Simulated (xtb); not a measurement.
# B2HClO (SMILES ClB1BO1) at GFN1-xTB

Aim: the vertical electron affinity of B2HClO at GFN1-xTB, from 2 runs. 

Program for the calculation: xtb 6.7.1 later snapshot.

11 further runs of the same task are left out: 11 set aside as unsound or not needed.

## 1. The system as given

B2HClO has 5 atoms, charge 0, and is taken as a singlet. SMILES: `ClB1BO1`. Geometry: relaxed at GFN2-xTB.

Bond lengths: Cl1–B2 1.692 Å, B2–B3 1.536 Å, B2–O4 1.393 Å, B3–O4 1.374 Å, B3–H5 1.156 Å. Angles: Cl1–B2–B3 175.8°, Cl1–B2–O4 128.5°, B3–B2–O4 55.7°, B2–B3–O4 56.9°, B2–O4–B3 67.5°, B2–B3–H5 174.9°, O4–B3–H5 128.3°.

## 2. Energy and forces at GFN1-xTB

File coord:

```
$coord
     -4.302377262458     -1.155378552596      0.504178930050  cl
     -1.284673614043     -0.156469323119      0.151367062583  b
      1.381616564236      0.950645624254     -0.157319699875  b
      0.899660813412     -1.600371260423     -0.117767732087  o
      3.305773498853      1.961592409145     -0.380458560671  h
$end
```

Launch:

```sh
$ xtb --grad -c 0 --gfn 1 -- coord > out.txt
```

What it wrote:

```text
* xtb version 6.7.1
[...]
          :  # basis functions                  24          :
[...]
          :  # electrons                        20          :
[...]
          :  Hamiltonian                  GFN1-xTB          :
[...]
          :  net charge                          0          :
          :  unpaired electrons                  0          :
[...]
   *** convergence criteria satisfied after 9 iterations ***
[...]
         ::                     SUMMARY                     ::
         :::::::::::::::::::::::::::::::::::::::::::::::::::::
         :: total energy             -12.326343637070 Eh    ::
         :: gradient norm              0.061436507509 Eh/a0 ::
         :: HOMO-LUMO gap              3.753178877264 eV    ::
         ::.................................................::
         :: SCC energy               -12.424487426510 Eh    ::
         :: -> electrostatic           0.039758151887 Eh    ::
         :: repulsion energy           0.099302696857 Eh    ::
         :: dispersion energy         -0.001158907417 Eh    ::
         :: halogen bond corr.         0.000000000000 Eh    ::
         :: add. restraining           0.000000000000 Eh    ::
         :: total charge              -0.000000000000 e     ::
         :::::::::::::::::::::::::::::::::::::::::::::::::::::
[...]
        10        2.0000           -0.4059210             -11.0457 (HOMO)
        11                         -0.2679942              -7.2925 (LUMO)
[...]
     #   Z sym  total        # sym  WBO       # sym  WBO       # sym  WBO
 ---------------------------------------------------------------------------
     1  17      1.254 --     2      1.142
     2   5      3.209 --     1      1.142     4      1.053     3      0.986
     3   5      3.141 --     4      1.144     2      0.986     5      0.955
     4   8      2.257 --     3      1.144     2      1.053
     5   1      1.006 --     3      0.955
 ---------------------------------------------------------------------------
[...]
          | TOTAL ENERGY              -12.326343637070 Eh   |
          | GRADIENT NORM               0.061436507509 Eh/α |
          | HOMO-LUMO GAP               3.753178877264 eV   |
           -------------------------------------------------
[...]
```

Standard error:

```text
normal termination of xtb
```

Run time: 0.018 s. Hardware: 1 thread of Arm Neoverse V1, shared host.

## 3. The doublet anion, same level

File input.xyz:

```xyz
5

Cl    -2.276720    -0.611400     0.266800
B     -0.679820    -0.082800     0.080100
B      0.731120     0.503060    -0.083250
O      0.476080    -0.846880    -0.062320
H      1.749340     1.038030    -0.201330
```

Launch:

```sh
$ xtb --grad --gfn 1 --chrg -1 --uhf 1 --parallel 1 -- input.xyz > xtb.out
```

What it wrote:

```text
* xtb version 6.7.1
[...]
          :  # basis functions                  24          :
[...]
          :  # electrons                        21          :
[...]
          :  Hamiltonian                  GFN1-xTB          :
[...]
          :  net charge                         -1          :
          :  unpaired electrons                  1          :
[...]
   *** convergence criteria satisfied after 11 iterations ***
[...]
         ::                     SUMMARY                     ::
         :::::::::::::::::::::::::::::::::::::::::::::::::::::
         :: total energy             -12.458329922466 Eh    ::
         :: gradient norm              0.250760356215 Eh/a0 ::
         :: HOMO-LUMO gap              1.847285230225 eV    ::
         ::.................................................::
         :: SCC energy               -12.556473711909 Eh    ::
         :: -> electrostatic           0.162412811111 Eh    ::
         :: repulsion energy           0.099302696860 Eh    ::
         :: dispersion energy         -0.001158907417 Eh    ::
         :: halogen bond corr.         0.000000000000 Eh    ::
         :: add. restraining           0.000000000000 Eh    ::
         :: total charge              -1.000000000000 e     ::
         :::::::::::::::::::::::::::::::::::::::::::::::::::::
[...]
        11        1.0000            0.0029644               0.0807 (HOMO)
        12                          0.0708508               1.9279 (LUMO)
[...]
     #   Z sym  total        # sym  WBO       # sym  WBO       # sym  WBO
 ---------------------------------------------------------------------------
     1  17      1.019 --     2      0.881
     2   5      3.313 --     3      1.434     4      0.967     1      0.881
     3   5      3.461 --     2      1.434     4      0.991     5      0.943
     4   8      2.013 --     3      0.991     2      0.967
     5   1      0.995 --     3      0.943
 ---------------------------------------------------------------------------
[...]
          | TOTAL ENERGY              -12.458329922466 Eh   |
          | GRADIENT NORM               0.250760356215 Eh/α |
          | HOMO-LUMO GAP               1.847285230225 eV   |
           -------------------------------------------------
[...]
```

Standard error:

```text
normal termination of xtb
```

Wall time 0.022 s (1 thread of Arm Neoverse V1, shared host).

## 4. Outcome

Level: GFN1-xTB.

| quantity | value |
| --- | --- |
| singlet B2HClO: total energy | -12.32634 Eh |
| singlet B2HClO: dipole moment | 1.65 D |
| singlet B2HClO: HOMO energy | -11.05 eV |
| singlet B2HClO: LUMO energy | -7.29 eV |
| singlet B2HClO: HOMO–LUMO gap | 3.75 eV |
| singlet B2HClO: dispersion energy | -3.04 kJ/mol |
| singlet B2HClO: largest force on an atom | 2.493 eV/Å |
| doublet anion: total energy | -12.45833 Eh |
| doublet anion: HOMO energy (partly filled) | 0.08 eV |
| doublet anion: LUMO energy | 1.93 eV |
| doublet anion: dispersion energy | -3.04 kJ/mol |
| doublet anion: largest force on an atom | 9.850 eV/Å |
| vertical electron affinity (to the doublet anion) | 3.592 eV |

**Reading.** The largest force (singlet B2HClO) is 2.49 eV/Å: the shape isn't a stationary point for this species at this level. A minimal valence basis can't be trusted even for the sign of an electron affinity. No empirical shift is applied, and without it xTB methods put this difference several eV too high. Mulliken charges (singlet B2HClO) run from -0.47 on O4 to +0.37 on B2. The HOMO (doublet anion) lies at positive energy, 0.08 eV: the electron is unbound at this level or held by a compact basis; values depend on the basis.
